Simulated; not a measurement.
# P3Ir: what a guessed cell relaxes into, part 2 of 2

Where does this trial cell of P3Ir go when cell and atoms are let free?

DFT PBE, scalar-relativistic, plane waves, PAW. The steps go on from the part before.

## (4) Another rough relaxation

The end of the coarse run is made exact in the group found at a tolerance of 0.06 Å and reduced to its primitive cell.

Contents of input.yaml:

```yaml
crystal:
  lattice:
    - [-2.435586902, 2.435586902, 2.435586902]
    - [2.435586902, -2.435586902, 2.435586902]
    - [2.435586902, 2.435586902, -2.435586902]
  atoms:
    - { symbol: P, position: [0.0, 0.5, 0.5] }
    - { symbol: P, position: [0.5, 0.0, 0.5] }
    - { symbol: P, position: [0.5, 0.5, 0.0] }
    - { symbol: Ir, position: [0.0, 0.0, 0.0] }
basis:
  ecutwfc: 420
kpoints:
  mp_grid: { grid: [6, 6, 6] }
hamiltonian:
  xc: pbe
scf:
  occupations: { method: gaussian, width: 0.1 }
  lower_state_search: "off"
output:
  forces: true
  stress: true
  eigenvalues: true
relax:
  adjacent_minimum: "off"
  f_tol: 0.04
  max_steps: 70
  cell: { stress_tol: 0.4 }
```

On the command line:

```
> dft run input.yaml --threads 1 --pin off --max-ram 2048MiB --backend cpu --events-out ev --progress --plain --runs-dir out
```

Standard output (excerpt; [...] marks lines left out):

```text
[...]
relax step   3: F+E_penalty+E_count = -14202.61831838 eV  Δ(F+E_penalty+E_count) = -7.091e-5 eV  max|allowed force component| = 1.545e-29 eV/Å  Δτ_max = 0.0000 Å  P = +0.073 GPa  Ω = 58.055 Å³  stress off target by 7.31e-2 GPa  SCF on the basis re-selected at this cell (its energy is not [...]
SCF converged after 7 iterations
Free energy (F): -14202.618318 eV
[...]
E sigma→0 (E₀):  -14202.609397 eV
Entropy (-TS):   -0.017843 eV (-4.461 meV/atom)
Fermi energy:    13.980006 eV
[...]
--- Forces (eV/Å), atoms counted from 1 ---
  atom   1  P      0.00000000    -0.00000000    -0.00000000
  atom   2  P      0.00000000     0.00000000     0.00000000
  atom   3  P      0.00000000    -0.00000000     0.00000000
  atom   4  Ir    -0.00000000     0.00000000    -0.00000000
[...]
--- Stress (GPa, compression-positive) ---
[...]
--- Relaxed structure (2 steps of the walk, 2 accepted, 1 SCFs on fresh bases) ---
  F+E_penalty+E_count = -14202.61831838 eV   max|allowed force component| = 1.545e-29 eV/Å   (the final SCF, on the basis selected at the relaxed cell)
  cell:  # Å, volume = 58.0552 Å³
    - [-2.4392725160100035, 2.4392725160100035, 2.4392725160100035]
    - [2.4392725160100035, -2.4392725160100035, 2.4392725160100035]
    - [2.4392725160100035, 2.4392725160100035, -2.4392725160100035]
  atoms:
    - { symbol: P, position: [1.4375170085912308e-35, 0.49999999999999994, 0.49999999999999994] }
    - { symbol: P, position: [0.49999999999999994, -8.479956677828522e-35, 0.49999999999999994] }
    - { symbol: P, position: [0.49999999999999994, 0.49999999999999994, -1.6476569451321982e-35] }
    - { symbol: Ir, position: [2.895797353460116e-38, -4.601100239386629e-37, -3.153201562656571e-37] }
```

It took 5.4 s on 1 thread of Arm Neoverse V1, shared host; peak memory 0.31 GiB.

## (5) Final relaxation

The end of the coarse run is made exact in the group found at a tolerance of 0.06 Å and reduced to its primitive cell.

Contents of input.yaml:

```yaml
crystal:
  lattice:
    - [-2.439272516, 2.439272516, 2.439272516]
    - [2.439272516, -2.439272516, 2.439272516]
    - [2.439272516, 2.439272516, -2.439272516]
  atoms:
    - { symbol: P, position: [0.0, 0.5, 0.5] }
    - { symbol: P, position: [0.5, 0.0, 0.5] }
    - { symbol: P, position: [0.5, 0.5, 0.0] }
    - { symbol: Ir, position: [0.0, 0.0, 0.0] }
basis:
  ecutwfc: 420
kpoints:
  mp_grid: { grid: [14, 14, 14] }
hamiltonian:
  xc: pbe
scf:
  occupations: { method: gaussian, width: 0.1 }
output:
  forces: true
  stress: true
  eigenvalues: true
  write_density: true
  write_potential: true
  elf: true
  volumetric_format: npy
relax:
  adjacent_minimum: "off"
  f_tol: 0.01
  max_steps: 80
  cell: { stress_tol: 0.05 }
```

On the command line:

```
> dft run input.yaml --threads 1 --pin off --max-ram 2048MiB --backend cpu --events-out ev --progress --plain --runs-dir out
```

Standard output (excerpt; [...] marks lines left out):

```text
Warning: RAYON_NUM_THREADS=1 ignored (pool sized by the plan → 1); use --threads N
[...]
Pseudopotentials: kind: paw
Pseudopotential: P, paw, valence charge 5, recommended cutoff 420 eV (normal), P.paw
Pseudopotential: Ir, paw, valence charge 17, recommended cutoff 420 eV (normal), Ir.paw
Functional definition: PBE
[...]
Crystal: 4 atoms, lattice volume = 58.055 Å³
Basis set: ecut = 420 eV, 1157 PW (Γ), exchange–correlation on 60×60×60 points (8 copies of the dense FFT grid, shifted against one another)
Bands: 20, of which v1, the nominal top of the filled ones, is band 16 counted from 1 (15 counted from 0)
Symmetry: 48 space group operations
Space group: Im-3m (ITA 229), of the structure as read, at distance tolerance 3.9e-5 Å
k-points: 104 of 2744
[...]
SCF iter   1: F=—  HF=-14202.590464 eV  |F-HF|=—  |Δ(HF+E_count)|=         —  Δρ=2.78e-3  dr2=3.94e-3  ethr=1.77e-3  ⟨swp⟩=5.4  Hψ=10280  notcnv=0
[...]
       -0.038869       0.000000      -0.000000
       -0.000000      -0.038869      -0.000000
        0.000000      -0.000000      -0.038869
  P = ⅓ Tr σ = -0.0389 GPa (-0.389 kbar)
--- Band table (eV; the first three rows and the last of 104) ---
  k-point 0: bands = ["-77.6784", "-34.6227", "-34.6227", "-34.6227", "-1.3218", "5.8532", "5.8532", "9.0033", "9.0033", "9.0033", "10.6690", "10.6690", "10.6690", "12.2185", "12.2185", "12.2185", "13.3657", "13.3657", "15.9840", "20.0842"]
[...]
--- Relaxed structure (1 steps of the walk, 1 accepted, 1 SCFs on fresh bases) ---
  F+E_penalty+E_count = -14202.59188569 eV   max|allowed force component| = 4.324e-30 eV/Å   (the final SCF, on the basis selected at the relaxed cell)
  cell:  # Å, volume = 58.0552 Å³
    - [-2.439272516, 2.439272516, 2.439272516]
    - [2.439272516, -2.439272516, 2.439272516]
    - [2.439272516, 2.439272516, -2.439272516]
  atoms:
    - { symbol: P, position: [0.0, 0.5, 0.5] }
    - { symbol: P, position: [0.5, 0.0, 0.5] }
    - { symbol: P, position: [0.5, 0.5, 0.0] }
    - { symbol: Ir, position: [0.0, 0.0, 0.0] }
```

Wall time 18 s (1 thread of Arm Neoverse V1, shared host); peak memory 0.4 GiB.

Step by step:

| step | energy from step 1 (eV/cell) | largest force component (eV/Å) | pressure (GPa) | volume (Å³) |
| --- | --- | --- | --- | --- |
| 1 | 0.0000 | 0.0000 | -0.04 | 58.06 |
| 2 | 0.0000 | 0.0000 | -0.04 | 58.06 |

Step 1 is the start. Step 2 repeats the geometry before it on a plane-wave basis chosen anew for that cell, so its energy need not be comparable with the rows above.

Lengths and angles in the start's conventional setting:

|  | before | after | change |
| --- | --- | --- | --- |
| a (Å) | 4.879 | 4.879 | 0.0 % |
| b (Å) | 4.879 | 4.879 | 0.0 % |
| c (Å) | 4.879 | 4.879 | 0.0 % |
| volume (Å³/atom) | 14.51 | 14.51 | 0.0 % |
| shortest distance (Å) | 2.439 | 2.439 | 0.0 % |
| space group (0.01 Å) | Im-3m | Im-3m | same |

Forces and stress were held to the start's 48 operations: a distortion of lower symmetry was not tested.

The maps below are laid out on this run's own conventional cell (a, b, c = 4.879, 4.879, 4.879 Å).

Density in a lattice plane of the grid's cell (edges 4.88 and 4.88 Å, at 0.000 of the third edge), which holds P and Ir.

Values in e/Å³, 12 rows by 12 columns:
```
7.45 5.31 1.30 0.48 0.61 0.63 0.40 0.63 0.61 0.48 1.29 5.31
1.93 1.30 0.50 0.27 0.34 0.56 0.67 0.56 0.34 0.27 0.50 1.29
0.61 0.48 0.27 0.18 0.23 0.40 0.51 0.40 0.23 0.18 0.27 0.48
0.76 0.61 0.34 0.23 0.31 0.54 0.67 0.54 0.31 0.23 0.34 0.61
0.45 0.63 0.56 0.40 0.54 0.59 0.40 0.59 0.54 0.40 0.56 0.63
0.03 0.40 0.67 0.51 0.67 0.40 0.03 0.40 0.67 0.51 0.67 0.40
0.45 0.63 0.56 0.40 0.54 0.59 0.40 0.59 0.54 0.40 0.56 0.63
0.76 0.61 0.34 0.23 0.31 0.54 0.67 0.54 0.31 0.23 0.34 0.61
0.61 0.48 0.27 0.18 0.23 0.40 0.51 0.40 0.23 0.18 0.27 0.48
1.93 1.29 0.50 0.27 0.34 0.56 0.67 0.56 0.34 0.27 0.50 1.30
7.45 5.31 1.29 0.48 0.61 0.63 0.40 0.63 0.61 0.48 1.30 5.31
8.94 7.45 1.93 0.61 0.76 0.45 0.03 0.45 0.76 0.61 1.93 7.45
```
Columns run along the first of these edges and rows up along the second, over one cell in 12 and 12 even steps from the bottom left corner. Atoms in the plane (fractional): P at (0.50, 0.00), P at (0.50, 0.50), P at (0.00, 0.50), Ir at (0.00, 0.00).

ELF in the same plane.

Ten even steps from ' ' (0.00) to '@' (0.84):
```
++**##**==--++%%@@%%--      --%%@@%%++--==**##**
######**==--==##%%@@##++==++##@@%%##==--==**####
++++++==------++##%%@@@@@@@@@@%%##++------==++++
----------::::--==**%%@@@@@@%%**==--::::--------
++++++==--::..::--++##%%@@%%##++--::..::--==++++
@@%%%%**++--::::==**%%@@@@@@%%**==::::--++**%%%%
@@@@@@%%##++====**##%%@@@@@@%%##**====++##%%@@@@
++++##%%%%##**##%%%%**======**%%%%##**##%%%%##++
    --##@@%%%%%%@@##--      --##@@%%%%%%@@##--  
    ..##@@@@@@@@@@##..      ..##@@@@@@@@@@##..  
    --##@@%%%%%%@@##--      --##@@%%%%%%@@##--  
++++##%%%%##**##%%%%**======**%%%%##**##%%%%##++
@@@@@@%%##++====**##%%@@@@@@%%##**====++##%%@@@@
@@%%%%**++--::::==**%%@@@@@@%%**==::::--++**%%%%
++++++==--::..::--++##%%@@%%##++--::..::--==++++
----------::::--==**%%@@@@@@%%**==--::::--------
++++++==------++##%%@@@@@@@@@@%%##++------==++++
######**==--==##%%@@##++==++##@@%%##==--==**####
++**##**==--++%%@@%%--      --%%@@%%++--==**##**
--++##**==--++%%@@%%::      ::%%@@%%++--==**##++
```
Columns run along the first of these edges and rows up along the second, over one cell in 24 and 20 even steps from the bottom left corner. Atoms in the plane (fractional): P at (0.50, 0.00), P at (0.50, 0.50), P at (0.00, 0.50), Ir at (0.00, 0.00).

Both are smooth fields of the valence electrons: close to the nuclei they are not physical.

Outside the cores ELF peaks at 0.85 in the shell around P, 0.8 Å from P; 0.81 on the P–P line, 0.9 Å from P.

## (6) What came out

What follows sums up all 2 parts. Changes of volume or cell count from the first structure of part 1.

```
                              quantity                                                                      value
symmetry at the end (tolerance 0.05 Å)                                                space group Im-3m (No. 229)
                     conventional cell  a = 4.879 Å, b = 4.879 Å, c = 4.879 Å, α = 90.00°, β = 90.00°, γ = 90.00°
                                volume                                                              14.51 Å³/atom
     energy over the elements, black P                                                              -0.06 eV/atom
                       gap on the mesh                                                               none (metal)
```

The space group Im-3m (No. 229) is kept, and the volume per atom shrinks by 21.8 % from the first guess. It lies below the elements, which doesn't yet make it stable: competing phases were not computed in this session. No finished test with a distortion of lower symmetry is shown, so the end may be a saddle point. Spin-orbit coupling is left out for Ir.
